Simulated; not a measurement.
# CaSn2Ir: a trial structure relaxed, part 2 of 2

Aim: relax CaSn2Ir from this start, LiRhO2 type (R-3m, No. 166), and see where it ends.

DFT PBE, scalar-relativistic, plane waves, PAW.

### 4 Full relaxation


Input file input.yaml:

```yaml
crystal:
  lattice:
    - [2.2265303033, 1.28548787, 5.6134436278]
    - [-2.2265303033, 1.28548787, 5.6134436278]
    - [0.0, -2.5709757399, 5.6134436278]
  atoms:
    - { symbol: Ca, position: [0.5, 0.5, 0.5] }
    - { symbol: Sn, position: [0.2774989311, 0.2774989311, 0.2774989311] }
    - { symbol: Sn, position: [0.7225010689, 0.7225010689, 0.7225010689] }
    - { symbol: Ir, position: [0.0, 0.0, 0.0] }
basis:
  ecutwfc: 420
kpoints:
  mp_grid: { grid: [12, 12, 12] }
hamiltonian:
  xc: pbe
scf:
  occupations: { method: gaussian, width: 0.1 }
output:
  forces: true
  stress: true
  eigenvalues: true
relax:
  adjacent_minimum: "off"
  f_tol: 0.01
  max_steps: 80
  cell: { stress_tol: 0.05 }
```

Run with:

```sh
> dft run input.yaml --threads 1 --pin off --max-ram 2560MiB --backend cpu --events-out ev --progress --plain --runs-dir out
```

What it wrote:

```text
Warning: RAYON_NUM_THREADS=1 ignored (pool sized by the plan → 1); use --threads N
Engine: dft, aarch64-unknown-linux-gnu
Pseudopotentials: kind: paw
Pseudopotential: Ca, paw, valence charge 10, recommended cutoff 420 eV (normal), Ca.paw
Pseudopotential: Sn, paw, valence charge 14, recommended cutoff 420 eV (normal), Sn.paw
Pseudopotential: Ir, paw, valence charge 17, recommended cutoff 420 eV (normal), Ir.paw
Functional definition: PBE
  parameter kappa = 0.804
  parameter beta = 0.06672455060314922
  exchange = pbe_x(kappa = kappa, mu = beta*pi^2/3)
  correlation = pbe_c(beta = beta)
Crystal: 4 atoms, lattice volume = 96.400 Å³
Basis set: ecut = 420 eV, 1915 PW (Γ), exchange–correlation on 90×90×90 points (8 copies of the dense FFT grid, shifted against one another)
Bands: 33, of which v1, the nominal top of the filled ones, is band 28 counted from 1 (27 counted from 0)
Symmetry: 12 space group operations
Space group: R-3m (ITA 166), of the structure as read, at distance tolerance 4.6e-5 Å
k-points: 189 of 1728
Non-local potential: Ca, projectors of the file, l = 0: 3, l = 1: 2, l = 2: 2
Non-local potential: Sn, projectors of the file, l = 0: 2, l = 1: 2, l = 2: 2, l = 3: 2
Non-local potential: Ir, projectors of the file, l = 0: 3, l = 1: 2, l = 2: 2, l = 3: 1
PAW form: soft (Blöchl's): semilocal exchange-correlation on the pseudo side does not see the compensation charge
PAW one-centre angular grid: Ca, 110 points (default); XC on 64 Gauss nodes
PAW one-centre angular grid: Sn, 590 points (default); XC on 64 Gauss nodes
PAW one-centre angular grid: Ir, 590 points (default); XC on 64 Gauss nodes
Initial density: superposition of atomic densities (neutral atoms: chi_scale 0, normalization atom), corrected by the library's trained network
Initial wavefunctions: pseudopotential atomic-orbital guess
Functional: x = pbe(κ = 0.804, μ = 0.2195149727645171), c = pbe(β = 0.06672455060314922)
SCF iter   1: F=—  HF=-25802.184657 eV  |F-HF|=—  |Δ(HF+E_count)|=         —  Δρ=4.20e-3  dr2=2.62e-2  ethr=1.77e-3  ⟨swp⟩=8.3  Hψ=29908  notcnv=0
preconditioner: auto → Kerker (q_TF=auto, 2.485 Å⁻¹)  [metal: Δε(μ)=0.003 eV  Ē_g=16.344 eV  σ=0.100 eV  W_gap=0.02  n_scr=28 (ndim 8)  ℏωp=25.4 eV  f_vac=0.000  D(μ)=2.75/eV (n_scr^D=22)]
SCF iter   2: F=—  HF=-25802.181726 eV  |F-HF|=—  |Δ(HF+E_count)|=   2.93e-3  Δρ=1.97e-3  dr2=8.10e-3  ethr=4.76e-5  ⟨swp⟩=1.4  Hψ=7945  notcnv=0
SCF iter   3: F=—  HF=-25802.180283 eV  |F-HF|=—  |Δ(HF+E_count)|=   1.44e-3  Δρ=6.73e-4  dr2=1.28e-3  ethr=1.47e-5  ⟨swp⟩=2.2  Hψ=7839  notcnv=0
SCF iter   4: F=—  HF=-25802.179999 eV  |F-HF|=—  |Δ(HF+E_count)|=   2.84e-4  Δρ=1.65e-4  dr2=6.95e-5  ethr=2.32e-6  ⟨swp⟩=2.0  Hψ=7761  notcnv=0
SCF iter   5: F=—  HF=-25802.180073 eV  |F-HF|=—  |Δ(HF+E_count)|=   7.39e-5  Δρ=7.22e-5  dr2=9.02e-6  ethr=1.26e-7  ⟨swp⟩=2.4  Hψ=9157  notcnv=0
SCF iter   6: F=—  HF=-25802.180072 eV  |F-HF|=—  |Δ(HF+E_count)|=   1.07e-6  Δρ=2.46e-5  dr2=1.00e-6  ethr=1.64e-8  ⟨swp⟩=2.0  Hψ=8803  notcnv=0
SCF iter   7: F=-25802.180072 eV  HF=-25802.180072 eV  |F-HF|=9.64e-9  |Δ(HF+E_count)|=   7.73e-8  Δρ=6.38e-6  dr2=4.91e-8  ethr=1.82e-10  ⟨swp⟩=6.9  Hψ=29474  notcnv=0
SCF 1 converged in 7 iterations: F = -25802.180072 eV  dr2 = 4.91e-8
relax step   1: F+E_penalty+E_count = -25802.18007179 eV  Δ(F+E_penalty+E_count) = +0.000e0 eV  max|allowed force component| = 2.674e-2 eV/Å  Δτ_max = 0.0000 Å  P = +0.118 GPa  Ω = 96.400 Å³  (7 SCF iters, dr2 threshold 1.00e-7 eV, accepted)
Crystal: 4 atoms, lattice volume = 96.602 Å³
Initial density: handed on by an earlier stage of this run
Initial wavefunctions: those handed on with the density
iter 1 solved again at ethr=1.52e-7 eV; its pass at ethr=3.10e-3 eV (dr2=8.37e-5 eV) is discarded
SCF iter   1: F=—  HF=-25802.179759 eV  |F-HF|=—  |Δ(HF+E_count)|=         —  Δρ=4.26e-4  dr2=7.41e-5  ethr=1.52e-7  ⟨swp⟩=3.0  Hψ=32835  notcnv=0
preconditioner: auto → Kerker (q_TF=auto, 2.484 Å⁻¹)  [metal: Δε(μ)=0.006 eV  Ē_g=16.351 eV  σ=0.100 eV  W_gap=0.03  n_scr=28 (ndim 8)  ℏωp=25.3 eV  f_vac=0.000  D(μ)=2.86/eV (n_scr^D=22)]
SCF iter   2: F=—  HF=-25802.179741 eV  |F-HF|=—  |Δ(HF+E_count)|=   1.88e-5  Δρ=2.25e-4  dr2=2.56e-5  ethr=1.35e-7  ⟨swp⟩=2.4  Hψ=7816  notcnv=0
SCF iter   3: F=—  HF=-25802.179813 eV  |F-HF|=—  |Δ(HF+E_count)|=   7.26e-5  Δρ=3.58e-5  dr2=1.90e-6  ethr=4.66e-8  ⟨swp⟩=2.0  Hψ=9786  notcnv=0
SCF iter   4: F=—  HF=-25802.179813 eV  |F-HF|=—  |Δ(HF+E_count)|=   2.63e-7  Δρ=1.12e-5  dr2=1.88e-7  ethr=3.46e-9  ⟨swp⟩=1.0  Hψ=6240  notcnv=0
iter 5 did not close the SCF: its close was put off for the readings that it lacked (scf_convergence_deferred on its scf_iter line)
SCF iter   5: F=-25802.179813 eV  HF=-25802.179813 eV  |F-HF|=8.68e-9  |Δ(HF+E_count)|=   3.71e-9  Δρ=3.06e-6  dr2=1.99e-8  ethr=3.42e-10  ⟨swp⟩=2.0  Hψ=9826  notcnv=0
SCF iter   6: F=-25802.179813 eV  HF=-25802.179813 eV  |F-HF|=4.44e-10  |Δ(HF+E_count)|=  4.73e-11  Δρ=7.56e-7  dr2=1.16e-9  ethr=3.63e-11  ⟨swp⟩=2.4  Hψ=19581  notcnv=0
SCF 2 converged in 6 iterations: F = -25802.179813 eV  dr2 = 1.16e-9
relax step   2: F+E_penalty+E_count = -25802.17981296 eV  Δ(F+E_penalty+E_count) = +2.588e-4 eV  max|allowed force component| = 4.975e-2 eV/Å  Δτ_max = 0.0076 Å  P = -0.176 GPa  Ω = 96.602 Å³  energy of the carried Pulay correction = -6.304e-5 eV  (6 SCF iters, dr2 threshold 4.47e-8 eV, rejected (line search))
Crystal: 4 atoms, lattice volume = 96.499 Å³
iter 1 solved again at ethr=7.98e-8 eV; its pass at ethr=3.10e-3 eV (dr2=4.39e-5 eV) is discarded
SCF iter   1: F=—  HF=-25802.180087 eV  |F-HF|=—  |Δ(HF+E_count)|=         —  Δρ=2.73e-4  dr2=3.88e-5  ethr=7.98e-8  ⟨swp⟩=3.0  Hψ=31476  notcnv=0
preconditioner: auto → Kerker (q_TF=auto, 2.484 Å⁻¹)  [metal: Δε(μ)=0.005 eV  Ē_g=16.360 eV  σ=0.100 eV  W_gap=0.03  n_scr=28 (ndim 8)  ℏωp=25.4 eV  f_vac=0.000  D(μ)=2.89/eV (n_scr^D=22)]
SCF iter   2: F=—  HF=-25802.180091 eV  |F-HF|=—  |Δ(HF+E_count)|=   3.16e-6  Δρ=1.43e-4  dr2=1.32e-5  ethr=7.05e-8  ⟨swp⟩=1.0  Hψ=6237  notcnv=0
SCF iter   3: F=—  HF=-25802.180077 eV  |F-HF|=—  |Δ(HF+E_count)|=   1.32e-5  Δρ=2.20e-5  dr2=8.15e-7  ethr=2.40e-8  ⟨swp⟩=1.2  Hψ=6771  notcnv=0
SCF iter   4: F=—  HF=-25802.180157 eV  |F-HF|=—  |Δ(HF+E_count)|=   7.94e-5  Δρ=7.70e-6  dr2=9.24e-8  ethr=1.48e-9  ⟨swp⟩=1.9  Hψ=9117  notcnv=0
SCF iter   5: F=—  HF=-25802.180157 eV  |F-HF|=—  |Δ(HF+E_count)|=   4.24e-9  Δρ=2.06e-6  dr2=8.08e-9  ethr=1.68e-10  ⟨swp⟩=2.1  Hψ=9706  notcnv=0
SCF iter   6: F=—  HF=-25802.180157 eV  |F-HF|=—  |Δ(HF+E_count)|=  3.17e-10  Δρ=5.01e-7  dr2=6.46e-10  ethr=1.47e-11  ⟨swp⟩=2.0  Hψ=7820  notcnv=0
SCF iter   7: F=—  HF=-25802.180157 eV  |F-HF|=—  |Δ(HF+E_count)|=  7.28e-12  Δρ=1.77e-7  dr2=4.79e-11  ethr=1.18e-12  ⟨swp⟩=2.1  Hψ=8074  notcnv=0
SCF iter   8: F=-25802.180157 eV  HF=-25802.180157 eV  |F-HF|=7.28e-12  |Δ(HF+E_count)|=  3.64e-12  Δρ=5.37e-8  dr2=5.87e-12  ethr=1.00e-12  ⟨swp⟩=4.1  Hψ=18912  notcnv=0
SCF 3 converged in 8 iterations: F = -25802.180157 eV  dr2 = 5.87e-12
relax step   3: F+E_penalty+E_count = -25802.18015673 eV  Δ(F+E_penalty+E_count) = -8.494e-5 eV  max|allowed force component| = 1.223e-3 eV/Å  Δτ_max = 0.0027 Å  P = +0.005 GPa  Ω = 96.499 Å³  energy of the carried Pulay correction = -3.076e-5 eV  (8 SCF iters, accepted)
Initial wavefunctions: pseudopotential atomic-orbital guess (no wavefunctions were taken with the density)
iter 1 solved again at ethr=1.21e-6 eV; its pass at ethr=3.10e-3 eV (dr2=6.65e-4 eV) is discarded
SCF iter   1: F=—  HF=-25802.180107 eV  |F-HF|=—  |Δ(HF+E_count)|=         —  Δρ=1.96e-5  dr2=8.62e-9  ethr=1.21e-6  ⟨swp⟩=3.0  Hψ=44687  notcnv=0
eigensolver tolerance schedule: the retry pair's looser diagonalisation over-reported the residual by 77193.22 of it (diagonalisation noise at an unbounded share of the residual, at the tolerance the schedule requests for it); recorded, not acted on — ethr = c·dr2/N_el stays at c = 1.0e-1
preconditioner: auto → Kerker (q_TF=auto, 2.484 Å⁻¹)  [metal: Δε(μ)=0.005 eV  Ē_g=16.359 eV  σ=0.100 eV  W_gap=0.03  n_scr=28 (ndim 8)  ℏωp=25.4 eV  f_vac=0.000  D(μ)=2.89/eV (n_scr^D=22)]
SCF iter   2: F=—  HF=-25802.180189 eV  |F-HF|=—  |Δ(HF+E_count)|=   8.11e-5  Δρ=9.90e-6  dr2=2.05e-9  ethr=1.57e-11  ⟨swp⟩=3.7  Hψ=16231  notcnv=0
iter 3 did not close the SCF: its close was put off for the readings that it lacked (scf_convergence_deferred on its scf_iter line)
SCF iter   3: F=-25802.180189 eV  HF=-25802.180189 eV  |F-HF|=2.23e-9  |Δ(HF+E_count)|=   8.12e-7  Δρ=5.65e-7  dr2=2.01e-11  ethr=3.74e-12  ⟨swp⟩=2.0  Hψ=9991  notcnv=0
iter 4 did not close the SCF: its close was put off for the readings that it lacked (scf_convergence_deferred on its scf_iter line)
SCF iter   4: F=-25802.180189 eV  HF=-25802.180189 eV  |F-HF|=1.09e-11  |Δ(HF+E_count)|=   2.25e-9  Δρ=8.74e-8  dr2=3.07e-12  ethr=1.00e-12  ⟨swp⟩=1.0  Hψ=6237  notcnv=0
iter 5 did not close the SCF: its close was put off for the readings that it lacked (scf_convergence_deferred on its scf_iter line)
SCF iter   5: F=-25802.180189 eV  HF=-25802.180189 eV  |F-HF|=0.00e0  |Δ(HF+E_count)|=  3.64e-12  Δρ=2.27e-8  dr2=5.73e-13  ethr=1.00e-12  ⟨swp⟩=1.0  Hψ=6237  notcnv=0
iter 6 did not close the SCF: its close was put off for the readings that it lacked (scf_convergence_deferred on its scf_iter line)
SCF iter   6: F=-25802.180189 eV  HF=-25802.180189 eV  |F-HF|=7.28e-12  |Δ(HF+E_count)|=  7.28e-12  Δρ=4.93e-9  dr2=6.28e-14  ethr=1.00e-12  ⟨swp⟩=1.0  Hψ=6237  notcnv=0
SCF iter   7: F=-25802.180189 eV  HF=-25802.180189 eV  |F-HF|=3.64e-12  |Δ(HF+E_count)|=    0.00e0  Δρ=1.95e-9  dr2=8.25e-15  ethr=1.00e-12  ⟨swp⟩=1.8  Hψ=13879  notcnv=0
SCF 4 converged in 7 iterations: F = -25802.180189 eV  dr2 = 8.25e-15
relax step   4: F+E_penalty+E_count = -25802.18018938 eV  Δ(F+E_penalty+E_count) = -3.265e-5 eV  max|allowed force component| = 1.233e-3 eV/Å  Δτ_max = 0.0000 Å  P = +0.005 GPa  Ω = 96.499 Å³  stress off target by 2.93e-2 GPa  SCF on the basis re-selected at this cell (its energy is not comparable with the rows above)  (7 SCF iters)
basis re-selected at this cell: Δ(F+E_penalty+E_count) = -3.265e-5 eV, ΔP = -0.000 GPa vs the last step (what re-selecting the basis moved, of the pressure what is left beyond the Pulay correction that the steps carried, after the strain that the cell walked since its last selection, with what the two solves' SCF thresholds leave and, on support functions, any second-order correction that the steps lacked; it is no measure of the basis error at this ecutwfc). This SCF's stress stands 2.93e-2 GPa from its target on what of the cell is left free (relax.cell.stress_tol is 5.00e-2 GPa) and its largest allowed force component is 1.23e-3 eV/Å (relax.f_tol is 1.00e-2 eV/Å): within both
SCF converged after 7 iterations
Free energy (F): -25802.180189 eV
Harris-Foulkes:  -25802.180189 eV  (|F-HF|=3.64e-12)
Internal energy: -25802.165730 eV  (E = F + TS)
E sigma→0 (E₀):  -25802.172960 eV
Entropy (-TS):   -0.014459 eV (-3.615 meV/atom)
Fermi energy:    11.781332 eV
--- Per-component energies (eV) ---
  E_band       = -526.902334
  E_kinetic    = 1278.374755
  E_local      = -4665.557272  (includes V_loc(G=0)·N_el)
  E_nonlocal   = 73.715907
  E_hartree    = 2232.401907
  E_xc         = -1170.097747
  E_vxc        = -663.530568  (∫ρ·V_xc dr)
  E_paw        = -18359.232580  (= ΣΔE_a)
  E_vpaw       = -1014.709021  (= ΣTr[D̂ρ^β])
  E_aug_tail   = 0.000056  (compensation charges beyond the density's cutoff)
  E_ewald      = -5191.770755
  E_smearing   = -0.014459  (= −TS)
  E_closure    = -0.000000  (closes the sum)
  Σ components = -25802.180189   (vs F -25802.180189, Δ=0.00e0)
--- Forces (eV/Å), atoms counted from 1 ---
  atom   1  Ca     0.00000000    -0.00000000    -0.00000000
  atom   2  Sn    -0.00000000     0.00000000     0.00123280
  atom   3  Sn     0.00000000    -0.00000000    -0.00123280
  atom   4  Ir    -0.00000000     0.00000000     0.00000000
  max |Σ_I F_I| component: 2.17e-19 eV/Å
--- Stress (GPa, compression-positive) ---
       -0.007086      -0.000000      -0.000000
       -0.000000      -0.007086       0.000000
       -0.000000       0.000000       0.029277
  P = ⅓ Tr σ = 0.0050 GPa (0.050 kbar)
--- Band table (eV; the first three rows and the last of 189) ---
  k-point 0: bands = ["-79.5287", "-36.5217", "-36.5217", "-36.3201", "-29.4280", "-10.5009", "-10.4519", "-10.4519", "-9.4102", "-9.4102", "-9.3657", "-9.3360", "-9.3360", "-9.2910", "-9.2804", "-9.2804", "-9.1960", "-9.1960", "1.4368", "6.5320", "7.9004", "7.9004", "8.0420", "9.9425", "9.9425", "11.7428", "13.5274", "13.7250", "13.7250", "13.7671", "13.7671", "15.2051", "15.2051"]
  k-point 1: bands = ["-79.5287", "-36.5218", "-36.5217", "-36.3201", "-29.4278", "-10.5014", "-10.4532", "-10.4525", "-9.4093", "-9.4068", "-9.3651", "-9.3412", "-9.3349", "-9.2902", "-9.2810", "-9.2776", "-9.1994", "-9.1962", "1.5203", "6.3475", "7.9497", "7.9924", "8.1638", "9.9114", "9.9194", "11.7007", "12.8124", "13.2270", "13.6301", "13.9805", "14.0622", "15.1946", "15.3765"]
  k-point 2: bands = ["-79.5287", "-36.5220", "-36.5218", "-36.3201", "-29.4275", "-10.5027", "-10.4568", "-10.4539", "-9.4071", "-9.3976", "-9.3631", "-9.3517", "-9.3318", "-9.2900", "-9.2829", "-9.2718", "-9.2093", "-9.1967", "1.7672", "5.9655", "8.0779", "8.0956", "8.5130", "9.8311", "9.8593", "11.3351", "11.9891", "12.5639", "13.5093", "13.9537", "14.2952", "15.1911", "15.3450"]
  k-point 188: bands = ["-79.5287", "-36.5217", "-36.5217", "-36.3201", "-29.4279", "-10.5003", "-10.4495", "-10.4495", "-9.4041", "-9.4041", "-9.3729", "-9.3589", "-9.3589", "-9.2893", "-9.2636", "-9.2636", "-9.1993", "-9.1993", "1.7364", "5.1008", "8.0023", "8.0023", "9.6973", "10.0343", "10.0343", "12.3725", "12.3725", "12.5167", "12.9516", "13.6509", "14.5573", "14.5573", "15.7474"]
--- Relaxed structure (3 steps of the walk, 2 accepted, 1 SCFs on fresh bases) ---
  F+E_penalty+E_count = -25802.18018938 eV   max|allowed force component| = 1.233e-3 eV/Å   (the final SCF, on the basis selected at the relaxed cell)
  cell:  # Å, volume = 96.4987 Å³
    - [2.2267200954253967, 1.2855974465204834, 5.618229442615662]
    - [-2.2267200954253967, 1.2855974465204834, 5.618229442615662]
    - [3.1437609721239404e-34, -2.5711948929909236, 5.618229442627112]
  atoms:
    - { symbol: Ca, position: [0.5000000000000001, 0.5000000000000001, 0.5000000000000002] }
    - { symbol: Sn, position: [0.27733960214652903, 0.27733960214652903, 0.2773396021465291] }
    - { symbol: Sn, position: [0.722660397853471, 0.722660397853471, 0.722660397853471] }
    - { symbol: Ir, position: [1.0227918775438817e-31, 1.0227918775438817e-31, -2.0455408685314125e-31] }
```

Wall time 2.4 min (1 thread of Arm Neoverse V1, shared host); peak memory 0.74 GiB.

Relaxation path:

| step | E - E(step 1) (eV/cell) | largest force component (eV/Å) | pressure (GPa) | volume (Å³) |
| --- | --- | --- | --- | --- |
| 1 | 0.0000 | 0.0267 | 0.12 | 96.40 |
| 2 | 0.0003 | 0.0497 | -0.18 | 96.60 |
| 3 | -0.0001 | 0.0012 | 0.01 | 96.50 |
| 4 | -0.0001 | 0.0012 | 0.01 | 96.50 |

Step 1 is the start. Step 4 repeats the geometry before it on a plane-wave basis chosen anew for that cell, so its energy need not be comparable with the rows above. Step 2 was tried and not accepted.

Lengths and angles in the start's conventional setting:

|  | before | after | change |
| --- | --- | --- | --- |
| a (Å) | 4.453 | 4.453 | 0.0 % |
| b (Å) | 4.453 | 4.453 | 0.0 % |
| c (Å) | 16.840 | 16.855 | +0.1 % |
| volume (Å³/atom) | 24.10 | 24.12 | +0.1 % |
| shortest distance (Å) | 2.738 | 2.739 | +0.1 % |
| space group (0.01 Å) | R-3m | R-3m | same |

The run keeps the 12 symmetry operations of the start, so it could not have lowered the symmetry.

### 5 A further run, with the input changed

Input file input.yaml:

```yaml
crystal:
  lattice:
    - [2.2267200954, 1.2855974465, 5.6182294426]
    - [-2.2267200954, 1.2855974465, 5.6182294426]
    - [0.0, -2.571194893, 5.6182294426]
  atoms:
    - { symbol: Ca, position: [0.5, 0.5, 0.5], spin: 2.0 }
    - { symbol: Sn, position: [0.2773396021, 0.2773396021, 0.2773396021] }
    - { symbol: Sn, position: [0.7226603979, 0.7226603979, 0.7226603979] }
    - { symbol: Ir, position: [0.0, 0.0, 0.0] }
basis:
  ecutwfc: 420
kpoints:
  mp_grid: { grid: [12, 12, 12] }
hamiltonian:
  xc: pbe
scf:
  occupations: { method: gaussian, width: 0.1 }
  max_iter: 80
output:
  forces: true
  eigenvalues: true
  stress: true
```

Run with:

```sh
> dft run input.yaml --threads 1 --pin off --max-ram 2560MiB --backend cpu --events-out ev --progress --plain --runs-dir out
```

What it wrote:

```text
Error: inconsistent input (magnetization.spin_polarized): false but per-atom `spin:`, `per_species`, `initial_magnetization`, `magnetic_field`, or `spin_locking` is set
```

It took 0.03 s on 1 thread of Arm Neoverse V1, shared host; peak memory 0.03 GiB.

### 6 Reading the log

Nothing was computed: the input was turned down at the start. Its message: «inconsistent input (magnetization.spin_polarized): false but per-atom `spin:`, `per_species`, `initial_magnetization`, `magnetic_field`, or `spin_locking` is set»

Starting moments are given, but spin polarisation is off.

What to do: switch spin polarisation on, or remove the moments.

### 7 Results

This closing draws on all 2 parts. Changes of volume or cell count from the first structure of part 1.

Formation energies count from the elements, computed with the same settings in runs not shown here.

| quantity | value |
| --- | --- |
| cell (conventional) | a = 4.453 Å, b = 4.453 Å, c = 16.855 Å, α = 90.00°, β = 90.00°, γ = 120.00° |
| space group | R-3m (No. 166) |
| volume | 24.12 Å³/atom |
| gap on the mesh | none (metal) |
| formation energy from the elements | -0.394 eV/atom |

The space group stayed R-3m, and from the first guess the volume went from 22.46 to 24.12 Å³/atom. With -0.39 eV/atom it lies under the elements, which doesn't yet make it stable against other compounds of them. Spin-orbit coupling is left out for Ir.
